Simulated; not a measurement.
# TaN (Fm-3m): test of the smearing width in Python

How much does the smearing width move the energy of TaN (Fm-3m)? A script is to give a test of the smearing width; the system is TaN (Fm-3m).

Program: the Python package of the program. Level of theory: DFT PBE, plane waves, PAW. These are calculated values, not measurements.

## Step 1: Starting point

It takes space group Fm-3m (No. 225, cubic). The conventional cell has a = 4.358 Å, b = 4.358 Å, c = 4.358 Å, α = 90.00°, β = 90.00°, γ = 90.00°. Ta (site symmetry m-3m) is surrounded by 6 N at 2.18 Å. Around N (site symmetry m-3m) lie 6 Ta at 2.18 Å.

Input file tan.cif:

```cif
data_TaN
_cell_length_a 3.081571
_cell_length_b 3.081571
_cell_length_c 3.081571
_cell_angle_alpha 60.00000
_cell_angle_beta 60.00000
_cell_angle_gamma 60.00000
_symmetry_space_group_name_H-M 'P 1'
_symmetry_Int_Tables_number 1
loop_
_symmetry_equiv_pos_as_xyz
'x, y, z'
loop_
_atom_site_label
_atom_site_type_symbol
_atom_site_fract_x
_atom_site_fract_y
_atom_site_fract_z
Ta1 Ta    0.500000    0.500000    0.500000
N2 N    0.000000    0.000000    0.000000
```

## Step 2: The script

The input, smear_tan.py:

```python
"""How the energy of TaN depends on the smearing."""

import warnings

import dft as az
from ase.io import read
from tabulate import tabulate

warnings.simplefilter("ignore", az.DeckWarning)

atoms = read("tan.cif")
structure = az.Crystal.from_ase(atoms)

job = (
    structure.calculation()
    .functional("PBE")
    .pseudopotentials("paw")
    .kpoints(spacing=0.24)
    .scf(tolerance=1e-09)
)

rows = []
for value in [0.25, 0.15, 0.1, 0.05, 0.025]:
    data = job.occupations("methfessel_paxton", width=value).run(threads=1, backend="cpu").report
    rows.append((value, data["free_energy_ev"] / len(data["lattice"]["sites"]), data["n_iterations"], data["n_kpoints"]))

print(tabulate(rows, headers=["width (eV)", "F/atom (eV)", "iterations", "k-points"], floatfmt=".4f", tablefmt="github"))

# the last row is the reference
for row in rows[:-1]:
    shift = 1000 * (row[1] - rows[-1][1])
    print(f"{row[0]}: {shift:+.2f} meV/atom" + ("  (within 1 meV)" if abs(shift) < 1 else ""))
```

## Step 3: Launch

On the command line:

```
$ python smear_tan.py
```

What it wrote:

```text
|   width (eV) |   F/atom (eV) |   iterations |   k-points |
|--------------|---------------|--------------|------------|
|       0.2500 |    -5158.9363 |            6 |         56 |
|       0.1500 |    -5158.9368 |            5 |         56 |
|       0.1000 |    -5158.9373 |            5 |         56 |
|       0.0500 |    -5158.9375 |            5 |         56 |
|       0.0250 |    -5158.9376 |            6 |         56 |
0.25: +1.29 meV/atom
0.15: +0.76 meV/atom  (within 1 meV)
0.1: +0.27 meV/atom  (within 1 meV)
0.05: +0.03 meV/atom  (within 1 meV)
```

It took 5.8 s on 1 thread of Arm Neoverse V2, shared host; peak memory 0.4 GiB.

## Step 4: Run by run

From the records of these 5 runs:

```
run  width (eV)  energy from run 5 (meV/atom)  the same at zero width (meV/atom)  SCF cycles  CPU time (s)
  1        0.25                          1.29                               1.16           6           1.1
  2        0.15                          0.76                               0.43           5          0.93
  3         0.1                          0.27                               0.06           5          0.95
  4        0.05                          0.03                               0.02           5          0.96
  5       0.025                          0.00                               0.00           6          0.98
```

Energies are free energies F = E - TS of the smeared occupations. 

## Step 5: Summary of results

```
                              quantity           value
                         runs compared               5
       last run but one, from the last  +0.03 meV/atom
within 5 meV/atom of the last run from            0.25
```

Going from 0.025 to 0.25 eV changes F by +1.3 meV an atom. This scheme is built to cancel the term in the square of the width, so the shifts stay small and are partly the mesh's error. Notes:
- The run is spin-unpolarised.
- The mesh is modest for a metal, so energies can be off by several to tens of meV an atom and pressures by half a GPa or more; differences at equal mesh fare better.
- The narrowest width needs the finest mesh, so the last row is no converged reference.
- Spin-orbit coupling, which matters for elements this heavy, is left out.
